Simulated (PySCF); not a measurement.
# C7H8: a tour of settings

Aim: see how C7H8 (`C=C1C=C1C1CC1`) answers to the choice of functional, basis, grid and SCF options, and what happens with inputs that are wrong on purpose.

Programs: PySCF 2.14.0, with density-fitted response routines of our own. Each step states its level of theory. These are calculated values for one molecule in the gas phase, unless marked as measured. Atoms count from 0, in the outputs and in this text.

**1. The starting structure**

15 atoms, charge 0, multiplicity 1; geometry from: GFN2-xTB.

Bonds of the start (Å): C0–C1 1.31, C1–C2 1.45, C2–C3 1.33, C3–C4 1.44, C4–C5 1.51, C5–C6 1.49, C3–C1 1.45, C6–C4 1.51, C0–H7 1.08, C0–H8 1.08, C2–H9 1.06, C4–H10 1.08, C5–H11 1.08, C5–H12 1.08, C6–H13 1.08, C6–H14 1.08.

**2. Ultraviolet spectrum: PBE0/Sadlej pVTZ**

What the job is given:

```
{"job": {"kind": "uv", "xc": "PBE0", "basis": "Sadlej pVTZ", "nstates": 3, "ntriplets": 2, "tda": true, "max_iter": 3, "scf": {"damp": 0.9, "max_cycle": 85}}, "charge": 0, "multiplicity": 1}
C      2.287854    -0.801781     0.793970
C      1.639452     0.135747     0.144945
C      1.565603     1.374066    -0.598860
C      0.422839     0.726460    -0.382359
C     -1.003321     0.604440    -0.519735
C     -1.587299    -0.787770    -0.617769
C     -1.772586    -0.003652     0.632798
H      1.775528    -1.647832     1.220409
H      3.355634    -0.763986     0.925547
H      2.072576     2.209193    -1.017770
H     -1.485939     1.395424    -1.083501
H     -0.892476    -1.613545    -0.602208
H     -2.431162    -0.931094    -1.275135
H     -2.746664     0.404874     0.854106
H     -1.204454    -0.292555     1.503648
```

Method: TDA PBE0/Sadlej pVTZ, vertical, gas phase, core orbitals frozen in the response.

On the command line:

```bash
> OMP_NUM_THREADS=1 python probes_run.py task.json out
```

This one command runs all jobs of the session in turn.

Output:

```text
damping 0.90 in the first 6 cycles
final grid: 121432 points
cycle   1  E = -271.0822198356  dE =  1.319e+00  |g| = 4.039e-01  |ddm| = 1.894e+02
cycle   2  E = -271.1005654896  dE = -1.835e-02  |g| = 3.161e-01  |ddm| = 3.842e+00
cycle   3  E = -271.1113712399  dE = -1.081e-02  |g| = 2.515e-01  |ddm| = 2.915e+00
cycle   4  E = -271.1179369057  dE = -6.566e-03  |g| = 2.032e-01  |ddm| = 2.239e+00
cycle   5  E = -271.1220386442  dE = -4.102e-03  |g| = 1.666e-01  |ddm| = 1.737e+00
cycle   6  E = -271.1236042325  dE = -1.566e-03  |g| = 1.573e-01  |ddm| = 1.276e+01
cycle   7  E = -271.1191804072  dE =  4.424e-03  |g| = 2.054e-01  |ddm| = 1.439e+01
cycle   8  E = -271.1302395564  dE = -1.106e-02  |g| = 2.977e-02  |ddm| = 7.658e+00
cycle   9  E = -271.1304964410  dE = -2.569e-04  |g| = 3.523e-03  |ddm| = 8.293e-01
cycle  10  E = -271.1304990943  dE = -2.653e-06  |g| = 1.794e-03  |ddm| = 5.074e-02
cycle  11  E = -271.1304998406  dE = -7.463e-07  |g| = 3.684e-04  |ddm| = 3.486e-02
cycle  12  E = -271.1304998652  dE = -2.459e-08  |g| = 1.930e-04  |ddm| = 5.742e-03
cycle  13  E = -271.1304998745  dE = -9.313e-09  |g| = 4.328e-05  |ddm| = 3.202e-03
cycle  14  E = -271.1304998749  dE = -4.443e-10  |g| = 1.097e-05  |ddm| = 1.911e-03
converged SCF energy = -271.1304998749

Static polarisability (au): isotropic 82.989, principal 61.910 86.806 100.251

Singlet excitations
state   eV       nm        f      main configurations
  1   4.5616    271.8   0.06057   H->L 0.96
  2   4.8814    254.0   0.00211   H->L+1 0.76, H->L+3 0.21
  3   5.1451    241.0   0.01597   H->L+3 0.56, H->L+2 0.25, H->L+1 0.16

Triplet excitations (Tamm-Dancoff, eV): 3.3923 4.5866
```

Wall time 40 s (1 thread of Arm Neoverse V1, shared host); peak memory 0.84 GiB.

Diagnosis: The SCF converged, but the response equations did not within 3 iterations. The remedy is to allow more iterations. Numbers from the part that failed are no properties of the molecule.

**3. Shielding tensors: PBE00/aug-cc-pVDZ**

Same as in step 2 but for these lines:

```diff
@@ -1,2 +1,2 @@
-{"job": {"kind": "uv", "xc": "PBE0", "basis": "Sadlej pVTZ", "nstates": 3, "ntriplets": 2, "tda": true, "max_iter": 3, "scf": {"damp": 0.9, "max_cycle": 85}}, "charge": 0, "multiplicity": 1}
+{"job": {"kind": "nmr", "xc": "PBE00", "basis": "aug-cc-pVDZ", "pop": true, "scf": {"max_cycle": 8, "conv": 0.001}}, "charge": 0, "multiplicity": 1}
 C      2.287854    -0.801781     0.793970
```

Method: PBE00/aug-cc-pVDZ.

Output:

```text
KeyError: "LibXCFunctional: name 'PBE00' not found."
```

Run time: 0.21 s. Hardware: 1 thread of Arm Neoverse V1, shared host.

Why it failed: No functional is called PBE00: the name is misspelt. The remedy is to type the name correctly.

**4. Nuclear shieldings: KT3/IGLO-II**

Same as in step 3 but for these lines:

```diff
@@ -1,2 +1,2 @@
-{"job": {"kind": "nmr", "xc": "PBE00", "basis": "aug-cc-pVDZ", "pop": true, "scf": {"max_cycle": 8, "conv": 0.001}}, "charge": 0, "multiplicity": 1}
+{"job": {"kind": "nmr", "xc": "KT3", "basis": "IGLO-II", "pop": true}, "charge": 0, "multiplicity": 1}
 C      2.287854    -0.801781     0.793970
```

With the program's defaults for keys left out, this is: GIAO KT3/IGLO-II NMR shielding, non-relativistic, gas phase.

Output:

```text
coarse grid: 12568 points
cycle   1  E = -275.9925675561  dE =  1.021e+00  |g| = 5.723e-01  |ddm| = 3.253e+00
cycle   2  E = -275.8755353892  dE =  1.170e-01  |g| = 8.516e-01  |ddm| = 1.360e+00
cycle   3  E = -276.0745080485  dE = -1.990e-01  |g| = 1.984e-01  |ddm| = 9.641e-01
cycle   4  E = -276.0851772048  dE = -1.067e-02  |g| = 5.285e-02  |ddm| = 2.438e-01
cycle   5  E = -276.0857646087  dE = -5.874e-04  |g| = 2.697e-02  |ddm| = 6.374e-02
cycle   6  E = -276.0859323848  dE = -1.678e-04  |g| = 8.179e-03  |ddm| = 2.984e-02
cycle   7  E = -276.0859474391  dE = -1.505e-05  |g| = 3.484e-03  |ddm| = 1.021e-02
cycle   8  E = -276.0859503960  dE = -2.957e-06  |g| = 5.072e-04  |ddm| = 2.819e-03
final grid: 121432 points
cycle   9  E = -276.0172819192  dE = -5.715e-04  |g| = 1.037e-02  |ddm| = 5.032e-02
cycle  10  E = -276.0172619753  dE =  1.994e-05  |g| = 1.183e-02  |ddm| = 1.688e-02
cycle  11  E = -276.0172939522  dE = -3.198e-05  |g| = 4.902e-03  |ddm| = 1.464e-02
cycle  12  E = -276.0172995779  dE = -5.626e-06  |g| = 1.769e-03  |ddm| = 5.330e-03
cycle  13  E = -276.0173003380  dE = -7.601e-07  |g| = 5.185e-04  |ddm| = 1.824e-03
cycle  14  E = -276.0173004006  dE = -6.260e-08  |g| = 1.434e-04  |ddm| = 4.870e-04
cycle  15  E = -276.0173004046  dE = -4.014e-09  |g| = 6.941e-05  |ddm| = 1.802e-04
cycle  16  E = -276.0173004059  dE = -1.350e-09  |g| = 1.390e-05  |ddm| = 8.300e-05
cycle  17  E = -276.0173004060  dE = -5.184e-11  |g| = 3.168e-06  |ddm| = 1.650e-05
converged SCF energy = -276.0173004060

GIAO shielding tensors (ppm)
atom      isotropic    diamagn.    paramagn.     s11        s22        s33       span
  0 C      135.611     256.321    -120.710     78.535    149.492    178.806    100.271
  1 C       76.444     264.459    -188.014    -28.889     51.892    206.331    235.220
  2 C       74.494     264.894    -190.400    -15.551     53.641    185.391    200.941
  3 C       47.799     257.089    -209.289    -64.205     36.076    171.527    235.733
  4 C      176.735     249.657     -72.922    137.297    166.382    226.525     89.228
  5 C      180.110     255.790     -75.680    156.077    179.336    204.917     48.840
  6 C      180.264     255.801     -75.537    156.498    179.577    204.716     48.217
  7 H       28.916      33.976      -5.060     25.195     28.974     32.578      7.383
  8 H       28.813      29.855      -1.042     25.654     27.783     33.004      7.349
  9 H       25.020      32.521      -7.501     23.071     25.775     26.214      3.143
 10 H       30.250      30.170       0.080     23.443     28.250     39.057     15.614
 11 H       30.944      33.143      -2.198     24.754     28.946     39.133     14.380
 12 H       31.291      30.919       0.372     26.131     27.499     40.244     14.113
 13 H       31.298      30.926       0.372     26.161     27.488     40.245     14.084
 14 H       30.979      33.087      -2.108     24.820     28.992     39.125     14.306
```

Run time: 35 s. Hardware: 1 thread of Arm Neoverse V1, shared host; peak memory 0.74 GiB.

Shifts follow as δ = σ(reference) − σ, with reference shieldings (ppm) from runs at the same level and on the same kind of geometry: 1H TMS 32.25, 13C TMS 190.0. The references are single molecules in the gas phase. Atoms listed in one row are averaged.

```csv
atoms,environment,σ (ppm),δ (ppm)
C3,fully substituted alkene carbon,47.8,142.2
C2,alkene CH,74.5,115.5
C1,fully substituted alkene carbon,76.4,113.5
C0,terminal =CH2 carbon,135.6,54.3
C4,three-membered-ring carbon,176.7,13.2
"C5, C6",three-membered-ring carbon,180.2,9.8
H9,hydrogen on an alkene CH,25.02,7.23
H8,hydrogen on a terminal =CH2 carbon,28.81,3.44
H7,hydrogen on a terminal =CH2 carbon,28.92,3.33
H10,hydrogen on a three-membered-ring carbon,30.25,2.00
"H11, H14",hydrogen on a three-membered-ring carbon,30.96,1.29
"H12, H13",hydrogen on a three-membered-ring carbon,31.29,0.96
```

The run also stored atomic charges by several schemes (e):

```csv
atoms,Mulliken,IAO,Hirshfeld,ESP fit
C0,-0.21,-0.47,-0.18,-0.95
C1,-0.05,0.02,-0.02,0.42
C2,-0.05,-0.17,-0.04,-0.31
C3,0.08,0.05,0.02,-0.03
C4,-0.14,-0.15,-0.03,-0.05
"C5, C6",-0.19,-0.28,-0.07,-0.29
```

Mayer bond orders: C0–C1 1.84, C1–C2 0.99, C2–C3 1.61, C3–C4 1.10, C4–C5 0.88, C5–C6 0.94, C3–C1 0.98, C6–C4 0.88.

Ring of atoms C1, C2, C3: NICS(0) -23.9, NICS(1) -7.2, NICS(1)zz -10.3 ppm (means of both faces).

In rings of three or four atoms NICS is ruled by the nearby σ bonds, so it says little on aromaticity.

Ring of atoms C4, C5, C6: NICS(0) -40.6, NICS(1) -7.0, NICS(1)zz -22.6 ppm (means of both faces).

In rings of three or four atoms NICS is ruled by the nearby σ bonds, so it says little on aromaticity.

**5. Shielding tensors: mPW1PW91/pcSseg-1**

Same as in step 4 but for these lines:

```diff
@@ -1,2 +1,2 @@
-{"job": {"kind": "nmr", "xc": "KT3", "basis": "IGLO-II", "pop": true}, "charge": 0, "multiplicity": 1}
+{"job": {"kind": "nmr", "xc": "mPW1PW91", "basis": "pcSseg-1", "pop": true}, "charge": 0, "multiplicity": 1}
 C      2.287854    -0.801781     0.793970
```

Level: GIAO mPW1PW91/pcSseg-1 NMR shielding, non-relativistic, gas phase.

Output:

```text
coarse grid: 12568 points
cycle   1  E = -271.2234854874  dE =  1.300e+00  |g| = 4.186e-01  |ddm| = 3.688e+00
cycle   2  E = -271.2088874950  dE =  1.460e-02  |g| = 4.907e-01  |ddm| = 9.005e-01
cycle   3  E = -271.2723831566  dE = -6.350e-02  |g| = 8.602e-02  |ddm| = 5.439e-01
cycle   4  E = -271.2741935429  dE = -1.810e-03  |g| = 2.921e-02  |ddm| = 1.420e-01
cycle   5  E = -271.2744117911  dE = -2.182e-04  |g| = 9.147e-03  |ddm| = 3.987e-02
cycle   6  E = -271.2744300814  dE = -1.829e-05  |g| = 2.624e-03  |ddm| = 1.076e-02
cycle   7  E = -271.2744315502  dE = -1.469e-06  |g| = 8.103e-04  |ddm| = 3.032e-03
final grid: 121432 points
cycle   8  E = -271.3192820333  dE = -3.438e-05  |g| = 5.850e-03  |ddm| = 4.412e-02
cycle   9  E = -271.3192766914  dE =  5.342e-06  |g| = 7.526e-03  |ddm| = 1.338e-02
cycle  10  E = -271.3192908592  dE = -1.417e-05  |g| = 1.447e-03  |ddm| = 8.122e-03
cycle  11  E = -271.3192913693  dE = -5.101e-07  |g| = 1.932e-04  |ddm| = 1.553e-03
cycle  12  E = -271.3192913761  dE = -6.837e-09  |g| = 9.690e-05  |ddm| = 2.478e-04
cycle  13  E = -271.3192913783  dE = -2.215e-09  |g| = 1.493e-05  |ddm| = 8.498e-05
cycle  14  E = -271.3192913784  dE = -4.275e-11  |g| = 6.441e-06  |ddm| = 2.350e-05
converged SCF energy = -271.3192913784

GIAO shielding tensors (ppm)
atom      isotropic    diamagn.    paramagn.     s11        s22        s33       span
  0 C      124.805     257.501    -132.696     57.419    139.729    177.268    119.850
  1 C       60.838     258.482    -197.644    -60.770     35.285    207.998    268.768
  2 C       57.480     257.474    -199.993    -49.327     36.885    184.884    234.211
  3 C       30.504     247.039    -216.536    -98.658     18.867    171.303    269.961
  4 C      174.139     250.677     -76.538    132.775    165.799    223.844     91.069
  5 C      176.172     252.234     -76.062    150.184    176.386    201.945     51.761
  6 C      176.346     252.258     -75.911    150.629    176.619    201.791     51.162
  7 H       28.155      33.427      -5.272     24.334     28.033     32.098      7.764
  8 H       28.010      27.652       0.359     24.629     26.871     32.532      7.903
  9 H       24.214      34.893     -10.679     22.069     24.914     25.657      3.588
 10 H       29.778      30.330      -0.551     22.539     27.705     39.090     16.551
 11 H       30.518      31.790      -1.272     24.152     28.218     39.186     15.034
 12 H       30.765      30.105       0.660     25.317     26.605     40.373     15.057
 13 H       30.774      30.122       0.652     25.347     26.594     40.381     15.034
 14 H       30.558      31.753      -1.195     24.223     28.267     39.184     14.961
```

Run time: 16 s. Hardware: 1 thread of Arm Neoverse V1, shared host; peak memory 0.81 GiB.

Key values: δ C3 155.6, C2 128.6, C1 125.2, C0 61.3, H9 7.55, H8 3.76 ppm.

(Continued in part 2 of 2.)
